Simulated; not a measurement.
This script makes vertical energies of changing the electron count of C₂H₇AlGe, SMILES [GeH3][CH]1[CH2][AlH]1 with the program's Python interface.

`run_ip.py`
```python
"""Removing and adding an electron on C2H7AlGe at fixed geometry."""

import dft
from ase import Atoms


def total_energy(molecule, charge=0, unpaired=0):
    calc = molecule.calculation().basis(gaussian="def2-SVPD").functional("pbe").scf(lower_state_search="light")
    if charge:
        calc = calc.charge(charge)
    if unpaired:
        calc = calc.spin("collinear", total=unpaired)
    report = calc.run(threads=1).report
    if report["published_state_doubts"]:
        print("  doubts:", report["published_state_doubts"])
    return report["free_energy_ev"]


def main() -> None:
    atoms = Atoms(["Ge", "C", "C", "Al", "H", "H", "H", "H", "H", "H", "H"], positions=[
        [-1.2276, 0.8803, -0.0981],
        [0.2699, -0.0891, -0.7233],
        [1.4062, -0.0867, 0.2453],
        [0.5543, -1.8221, 0.1949],
        [-1.0481, 2.4239, -0.416],
        [-1.4741, 0.7331, 1.4124],
        [-2.5107, 0.4373, -0.8611],
        [0.601, 0.0047, -1.7982],
        [2.4401, -0.056, -0.1856],
        [1.2937, 0.5164, 1.203],
        [-0.2393, -2.999, 1.0473],
    ])
    system = dft.Crystal.molecule_from_ase(atoms)

    # delta-SCF style differences, no relaxation
    parent = total_energy(system, 0, 0)
    cation = total_energy(system, 1, 1)
    print(f"E(N)   = {parent:.5f} eV")
    print(f"E(N-1) = {cation:.5f} eV  (1 unpaired)")
    print(f"vertical ionisation energy {cation - parent:.3f} eV")
    anion = total_energy(system, -1, 1)
    print(f"E(N+1) = {anion:.5f} eV  (1 unpaired)")
    print(f"vertical electron affinity {parent - anion:.3f} eV" + ("" if anion < parent else " (unbound in this basis)"))
    print(f"fundamental gap IP - EA = {cation + anion - 2 * parent:.3f} eV")


if __name__ == "__main__":
    main()
```

What does it cost to change the electron count at this fixed geometry?

At this unrelaxed geometry removing an electron costs 7.24 eV and adding one releases 0.89 eV.

The run itself:

```console
$ python run_ip.py
E(N)   = -65274.55678 eV
E(N-1) = -65267.31508 eV  (1 unpaired)
vertical ionisation energy 7.242 eV
E(N+1) = -65275.44754 eV  (1 unpaired)
vertical electron affinity 0.891 eV
fundamental gap IP - EA = 6.351 eV
```

What to keep in mind:
- The settings weren't tested for convergence.
- The geometry is a force-field or estimated start, not a minimum of this method, and the basis set is short of its limit. All parts are taken at fixed geometry, without zero-point energy. At an unrelaxed start these energies can be a whole eV from those at the minimum, and a small affinity can change sign.
- Run time: 30 s on 1 thread of Intel(R) Xeon(R) Platinum 8259CL CPU @ 2.50GHz (Skylake/Cascade Lake), on a shared host, peak memory 0.36 GiB.
